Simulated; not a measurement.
# BaIn3O: what a guessed cell relaxes into

The task: take a trial cell of BaIn3O to zero force and stress.

Method: DFT PBE, scalar-relativistic, plane waves, PAW.

**1. The system as given**

It takes space group Pm-3m (No. 221, cubic). Conventional cell: a = 4.812 Å, b = 4.812 Å, c = 4.812 Å, α = 90.00°, β = 90.00°, γ = 90.00°. Ba (site symmetry m-3m) is surrounded by 12 In at 3.40 Å. Around In (site symmetry 4/mmm) lie 2 O at 2.41 Å. O (site symmetry m-3m) is surrounded by 6 In at 2.41 Å.

Structure file:

```xyz
5
Lattice="4.8121 0.0000 0.0000 0.0000 4.8121 0.0000 0.0000 0.0000 4.8121" Properties=species:S:1:pos:R:3 pbc="T T T"
Ba    0.0000    0.0000    0.0000
In    0.0000    2.4060    2.4060
In    2.4060    0.0000    2.4060
In    2.4060    2.4060    0.0000
O     2.4060    2.4060    2.4060
```

Recipe of the guess: species swapped into a database cell of LaBPd3 (Pm-3m, No. 221), with Ba on the La sites, O on the B sites and In on the Pd sites. Lengths come from tabulated atomic sizes and are only a guess.

**2. Probe: one point on a coarse mesh**

Contents of input.yaml:

```yaml
crystal:
  lattice:
    - [4.81205077, 0.0, 0.0]
    - [0.0, 4.81205077, 0.0]
    - [0.0, 0.0, 4.81205077]
  atoms:
    - { symbol: Ba, position: [0.0, 0.0, 0.0] }
    - { symbol: In, position: [0.0, 0.5, 0.5] }
    - { symbol: In, position: [0.5, 0.0, 0.5] }
    - { symbol: In, position: [0.5, 0.5, 0.0] }
    - { symbol: O, position: [0.5, 0.5, 0.5] }
basis:
  ecutwfc: 420
kpoints:
  mp_grid: { grid: [4, 4, 4] }
hamiltonian:
  xc: pbe
scf:
  occupations: { method: gaussian, width: 0.1 }
  lower_state_search: "off"
output:
  forces: true
  stress: true
  eigenvalues: true
```

Command:

```
$ dft run input.yaml --threads 1 --pin off --max-ram 2048MiB --backend cpu --events-out ev --progress --plain --runs-dir out
```

Output (excerpt; [...] marks lines left out):

```text
[...]
SCF converged after 8 iterations
Free energy (F): -23309.102319 eV
[...]
E sigma→0 (E₀):  -23309.083262 eV
Entropy (-TS):   -0.038114 eV (-7.623 meV/atom)
Fermi energy:    11.106290 eV
[...]
--- Forces (eV/Å), atoms counted from 1 ---
  atom   1  Ba    -0.00000000     0.00000000     0.00000000
  atom   2  In     0.00000000     0.00000000     0.00000000
  atom   3  In     0.00000000    -0.00000000     0.00000000
  atom   4  In     0.00000000    -0.00000000    -0.00000000
  atom   5  O      0.00000000     0.00000000     0.00000000
[...]
--- Stress (GPa, compression-positive) ---
       12.687811      -0.000000       0.000000
       -0.000000      12.687811       0.000000
        0.000000       0.000000      12.687811
  P = ⅓ Tr σ = 12.6878 GPa (126.878 kbar)
--- Band table (eV; the first three rows and the last of 10) ---
[...]
```

It took 3.3 s on 1 thread of Arm Neoverse V1, shared host; peak memory 0.37 GiB.

Read-out: pressure 12.7 GPa, largest force 0.00 eV/Å, gap on this mesh none (metal). A guess like this is first relaxed loosely on the coarse mesh.

**3. Spin check on a coarse mesh**

input.yaml: that of step 2 with these lines changed.

```diff
@@ -10,3 +10,3 @@
     - { symbol: In, position: [0.5, 0.5, 0.0] }
-    - { symbol: O, position: [0.5, 0.5, 0.5] }
+    - { symbol: O, position: [0.5, 0.5, 0.5], spin: 1.0 }
 basis:
@@ -24 +24,4 @@
   eigenvalues: true
+  populations: true
+magnetization:
+  spin_polarized: true
```

Command:

```
$ dft run input.yaml --threads 1 --pin off --max-ram 2048MiB --backend cpu --events-out ev --progress --plain --runs-dir out
```

Output (excerpt; [...] marks lines left out):

```text
[...]
SCF converged after 26 iterations
Magnetization: -0.0035 μB (27.4982 up, 27.5018 down)
Absolute magnetization: 0.0035 μB (∫|ρ↑−ρ↓|, with the PAW one-centre terms)
Spin contamination: 0.0000 ħ² per cell (⟨S²⟩ above its minimum at these occupations)
[...]
       -0.000000      12.687876       0.000000
        0.000000       0.000000      12.687876
  P = ⅓ Tr σ = 12.6879 GPa (126.879 kbar)
--- Band table (eV; the first three rows and the last of 20) ---
[...]
--- Löwdin populations: 5 sites ---
  site symbol       q [e]    m [muB]
     0     Ba      8.1886    -0.0001
     1     In     13.1747    -0.0007
     2     In     13.1747    -0.0007
     3     In     13.1747    -0.0007
     4      O      6.7451    -0.0010
  spilling = 0.009857 (of n_electrons = 55.000000)
```

Wall time 18 s (1 thread of Arm Neoverse V1, shared host); peak memory 0.41 GiB.

Site by site:

| atom | Löwdin electrons |
| --- | --- |
| Ba1 | 8.19 |
| In2 | 13.17 |
| In3 | 13.17 |
| In4 | 13.17 |
| O5 | 6.75 |

The Löwdin counts miss 0.54 of the 55 electrons, which the atomic orbitals do not span, so they are no charges.

The same cell is solved with trial moments on O. The largest site moment that stays is 0.00 μB and the cell's total 0.00 μB. The workflow keeps spin only above 0.25 μB on a site, so the next run goes without spin.

(Continued in part 2 of 3.)
